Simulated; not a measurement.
# ReGeAs: the cost of one run

Program: an electronic-structure code. Level of theory: DFT PBE, scalar-relativistic, plane waves, PAW. These are calculated values, not measurements.

**1. Starting point**

It takes space group C2/m (No. 12, monoclinic). Conventional cell: a = 9.162 Å, b = 3.241 Å, c = 7.766 Å, α = 90.00°, β = 120.83°, γ = 90.00°. Re (site symmetry m) is surrounded by 3 As at 2.51 to 2.56 Å and 5 Ge at 2.66 to 2.74 Å. Ge (site symmetry m) is surrounded by 5 Re at 2.66 to 2.74 Å and 3 Ge at 2.82 to 3.04 Å. Around As (site symmetry m) lie 1 As at 2.40 Å and 3 Re at 2.51 to 2.56 Å.

Coordinates:

```cif
data_structure
_symmetry_space_group_name_H-M 'C2/m'
_symmetry_Int_Tables_number 12
_cell_length_a 9.1622
_cell_length_b 3.2413
_cell_length_c 7.7663
_cell_angle_alpha 90.000
_cell_angle_beta 120.830
_cell_angle_gamma 90.000
_cell_volume 198.05
loop_
_atom_site_label
_atom_site_type_symbol
_atom_site_symmetry_multiplicity
_atom_site_Wyckoff_symbol
_atom_site_fract_x
_atom_site_fract_y
_atom_site_fract_z
_atom_site_occupancy
Re1 Re 4 i 0.66015 0.50000 0.21008 1
Ge1 Ge 4 i 0.89625 0.50000 0.10272 1
As1 As 4 i 0.85868 0.00000 0.47210 1
```

It goes back to an entry of the Materials Project, which need not be the stable form.

This cell was relaxed beforehand with the same method: volume 16.50 Å³/atom, gap on the mesh none (metal).

Reference energy of this cell: -40038.5173 eV (6 atoms, 12×12×6 mesh, zero smearing).

**2. Next cell: atoms packed at random at 1.00 times the crystal's volume**

4 Re, 4 Ge, 4 As were thrown into a skewed cell at random, at 1.00 times a reference volume of the solid, and pushed apart as soft spheres.

The cell holds 4 Re, 4 Ge, 4 As: a = 5.955 Å, b = 5.613 Å, c = 5.973 Å, α = 94.34°, β = 84.66°, γ = 88.23°.

**3. Relaxing on a coarse mesh**

A cheap relaxation: coarse mesh, no symmetry, loose thresholds.

File input.yaml:

```yaml
crystal:
  lattice:
    - [5.947616, 0.09478, 0.279483]
    - [0.09478, 5.607462, -0.2217]
    - [0.279483, -0.2217, 5.962174]
  atoms:
    - { symbol: Re, position: [0.4598517305, 0.8103240677, 0.414689689] }
    - { symbol: Re, position: [0.6397918555, 0.9205866132, 0.8652041699] }
    - { symbol: Re, position: [0.2615733147, 0.3034486916, 0.3685942091] }
    - { symbol: Re, position: [0.9541422202, 0.4844047161, 0.7790666104] }
    - { symbol: Ge, position: [0.6265321889, 0.4454195569, 0.1172274311] }
    - { symbol: Ge, position: [0.920396065, 0.11007553, 0.1564010672] }
    - { symbol: Ge, position: [0.2135841987, 0.0977513559, 0.8511569364] }
    - { symbol: Ge, position: [0.8912602942, 0.6102041631, 0.3598085761] }
    - { symbol: As, position: [0.6829732031, 0.2309929542, 0.4931069907] }
    - { symbol: As, position: [0.4327161364, 0.4424420453, 0.7842349825] }
    - { symbol: As, position: [0.1982180338, 0.7239886737, 0.0745481833] }
    - { symbol: As, position: [0.9945450126, 0.9742951481, 0.5505379542] }
  symmetry: { detect: false }
basis:
  ecutwfc: 420
kpoints:
  mp_grid: { grid: [2, 3, 2], shift: [0.5, 0.0, 0.5] }
hamiltonian:
  xc: pbe
scf:
  occupations: { method: gaussian, width: 0.1 }
  lower_state_search: "off"
output:
  forces: true
  stress: true
  eigenvalues: true
relax:
  adjacent_minimum: "off"
  f_tol: 0.04
  max_steps: 70
  cell: { stress_tol: 0.3 }
```

On the command line:

```bash
$ dft run input.yaml --threads 2 --pin off --max-ram 4096MiB --backend cpu --events-out ev --progress --plain --runs-dir out
```

What time and memory should one allow on 2 threads of Intel Xeon Platinum 8488C (Sapphire Rapids), shared host?

About 4.6 min, with a peak of 0.67 GiB.
